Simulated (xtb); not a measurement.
# CH5BNP (SMILES N#C[BH2-][PH3+]): GFN0-xTB

Aim: the vertical singlet–triplet gap of CH5BNP at GFN0-xTB, from 2 runs. 

Program for the calculation: xtb 6.7.1.

16 further runs of the same task are left out: 16 set aside as unsound or not needed.

### Step 1. The molecule

CH5BNP has 9 atoms, charge 0, and is taken as a singlet. SMILES: `N#C[BH2-][PH3+]`. Geometry: relaxed at GFN2-xTB.

Bond lengths: N1–C2 1.148 Å, C2–B3 1.554 Å, B3–P4 1.915 Å, B3–H5 1.190 Å, B3–H6 1.190 Å, P4–H7 1.386 Å, P4–H8 1.382 Å, P4–H9 1.382 Å. Some angles: N1–C2–B3 179.3°, C2–B3–P4 100.6°, C2–B3–H5 112.6°, C2–B3–H6 112.7°, P4–B3–H5 107.3°, P4–B3–H6 107.4°, B3–P4–H7 122.2°, B3–P4–H8 118.1°, B3–P4–H9 118.1°, H5–B3–H6 114.9°.

### Step 2. Energy and gradient at GFN0-xTB

Contents of detailed.inp:

```
$chrg 0
$spin 0
$end
```

Contents of struc.xyz:

```xyz
9

N      2.35206000    -1.21154000     0.49824000
C      1.62043000    -0.40371000     0.13667000
B      0.61614000     0.67852000    -0.34973000
P     -1.04737000    -0.15110000     0.11149000
H      0.62806000     0.81642000    -1.53187000
H      0.69425000     1.68965000     0.27327000
H     -2.26870000     0.45596000    -0.13477000
H     -1.33261000    -1.38699000    -0.43841000
H     -1.26226000    -0.48721000     1.43510000
```

Run with:

```bash
$ xtb struc.xyz --grad --input detailed.inp --gfn 0 > struc.out
```

What it wrote (excerpt; [...] marks lines left out):

```text
* xtb version 6.7.1
[...]
          :  # basis functions                  32          :
[...]
          :  # electrons                        22          :
[...]
 Zeroth order Hamiltonian       ...        0 min,  0.000 sec ( 16.584%)
[...]
         ::                     SUMMARY                     ::
         :::::::::::::::::::::::::::::::::::::::::::::::::::::
         :: total energy             -11.594692488180 Eh    ::
         :: gradient norm              0.039252311452 Eh/a0 ::
         :: HOMO-LUMO gap              5.021434645089 eV    ::
         ::.................................................::
         :: H0 energy                -11.677121282124 Eh    ::
         :: repulsion energy           0.182095516372 Eh    ::
         :: electrostat energy        -0.074372604513 Eh    ::
         :: -> Gsolv                   0.000000000000 Eh    ::
         ::    -> Gsasa                0.000000000000 Eh    ::
         ::    -> Gshift               0.000000000000 Eh    ::
         :: dispersion energy         -0.002105382110 Eh    ::
         :: short-range corr.         -0.023188735806 Eh    ::
         :: add. restraining           0.000000000000 Eh    ::
         :: total charge              -0.000000000000 e     ::
         :::::::::::::::::::::::::::::::::::::::::::::::::::::
[...]
        11        2.0000           -0.4401759             -11.9778 (HOMO)
        12                         -0.2556416              -6.9564 (LUMO)
[...]
     #   Z          covCN         q      C6AA      α(0)
     1   7          0.911    -0.683    38.851     9.023
     2   6          1.979     0.467    21.712     7.516
     3   5          3.716    -0.294    43.115    10.495
     4  15          4.051     0.214   154.524    22.274
     5   1          0.931     0.132     1.523     1.929
     6   1          0.931     0.131     1.523     1.930
     7   1          0.977    -0.001     3.072     2.739
     8   1          0.977     0.016     2.779     2.605
     9   1          0.977     0.017     2.779     2.605
[...]
     #   Z sym  total        # sym  WBO       # sym  WBO       # sym  WBO
 ---------------------------------------------------------------------------
     1   7      2.885 --     2      2.757
     2   6      3.654 --     1      2.757     3      0.811
     3   5      3.279 --     6      0.816     5      0.816     2      0.811
                             4      0.736
     4  15      3.759 --     8      0.960     9      0.960     7      0.956
                             3      0.736
     5   1      0.871 --     3      0.816
     6   1      0.871 --     3      0.816
     7   1      0.974 --     4      0.956
     8   1      0.972 --     4      0.960
     9   1      0.972 --     4      0.960
 ---------------------------------------------------------------------------
[...]
          | TOTAL ENERGY              -11.594692488180 Eh   |
          | GRADIENT NORM               0.039252311452 Eh/α |
          | HOMO-LUMO GAP               5.021434645089 eV   |
           -------------------------------------------------
[...]
```

Standard error:

```text
normal termination of xtb
```

It took 0.017 s on 1 thread of Arm Neoverse V2, shared host.

### Step 3. The triplet, same level

Contents of in.coord:

```
$coord angs
     2.3520600    -1.2115400     0.4982400  N
     1.6204300    -0.4037100     0.1366700  C
     0.6161400     0.6785200    -0.3497300  B
    -1.0473700    -0.1511000     0.1114900  P
     0.6280600     0.8164200    -1.5318700  H
     0.6942500     1.6896500     0.2732700  H
    -2.2687000     0.4559600    -0.1347700  H
    -1.3326100    -1.3869900    -0.4384100  H
    -1.2622600    -0.4872100     1.4351000  H
$end
```

Run with:

```bash
$ xtb --uhf 2 --gfn 0 --grad --json -P 1 -- in.coord > xtb.out 2> xtb.err
```

What it wrote (excerpt; [...] marks lines left out):

```text
* xtb version 6.7.1
[...]
          :  # basis functions                  32          :
[...]
          :  # electrons                        22          :
[...]
 Zeroth order Hamiltonian       ...        0 min,  0.000 sec ( 17.114%)
[...]
         ::                     SUMMARY                     ::
         :::::::::::::::::::::::::::::::::::::::::::::::::::::
         :: total energy             -11.410162317027 Eh    ::
         :: gradient norm              0.265393752977 Eh/a0 ::
         :: HOMO-LUMO gap              0.318282917413 eV    ::
         ::.................................................::
         :: H0 energy                -11.492591110971 Eh    ::
         :: repulsion energy           0.182095516372 Eh    ::
         :: electrostat energy        -0.074372604513 Eh    ::
         :: -> Gsolv                   0.000000000000 Eh    ::
         ::    -> Gsasa                0.000000000000 Eh    ::
         ::    -> Gshift               0.000000000000 Eh    ::
         :: dispersion energy         -0.002105382110 Eh    ::
         :: short-range corr.         -0.023188735806 Eh    ::
         :: add. restraining           0.000000000000 Eh    ::
         :: total charge              -0.000000000000 e     ::
         :::::::::::::::::::::::::::::::::::::::::::::::::::::
[...]
        12        0.9979           -0.2556416              -6.9564 (HOMO)
        13        0.0021           -0.2439449              -6.6381 (LUMO)
[...]
     #   Z          covCN         q      C6AA      α(0)
     1   7          0.911    -0.683    38.851     9.023
     2   6          1.979     0.467    21.712     7.516
     3   5          3.716    -0.294    43.115    10.495
     4  15          4.051     0.214   154.524    22.274
     5   1          0.931     0.132     1.523     1.929
     6   1          0.931     0.131     1.523     1.930
     7   1          0.977    -0.001     3.072     2.739
     8   1          0.977     0.016     2.779     2.605
     9   1          0.977     0.017     2.779     2.605
[...]
          | TOTAL ENERGY              -11.410162317027 Eh   |
          | GRADIENT NORM               0.265393752977 Eh/α |
          | HOMO-LUMO GAP               0.318282917413 eV   |
           -------------------------------------------------
[...]
```

Standard error:

```text
normal termination of xtb
```

Run time: 0.017 s. Hardware: 1 thread of Arm Neoverse V2, shared host.

### Step 4. Results

At GFN0-xTB:

| quantity | value |
| --- | --- |
| singlet: total energy | -11.59469 Eh |
| singlet: dipole moment | 8.54 D |
| singlet: HOMO energy | -11.98 eV |
| singlet: LUMO energy | -6.96 eV |
| singlet: HOMO–LUMO gap | 5.02 eV |
| singlet: dispersion energy | -5.53 kJ/mol |
| singlet: largest force on an atom | 1.444 eV/Å |
| singlet: mean polarisability (D4 model) | 61.1 bohr³ |
| triplet: total energy | -11.41016 Eh |
| triplet: dipole moment | 14.69 D |
| triplet: HOMO energy (partly filled) | -6.96 eV |
| triplet: LUMO energy | -6.64 eV |
| triplet: dispersion energy | -5.53 kJ/mol |
| triplet: largest force on an atom | 9.815 eV/Å |
| triplet: mean polarisability (D4 model) | 61.1 bohr³ |
| vertical energy of the triplet above the singlet | 5.021 eV |

**Reading.** The method runs without spin polarisation, so open shells lack the exchange term that lowers high spin: such gaps come out too high and can have the wrong sign. The largest force (singlet) is 1.44 eV/Å: the shape isn't a stationary point for this species at this level. At this shape the triplet lies 5.02 eV (116 kcal/mol) above the singlet.
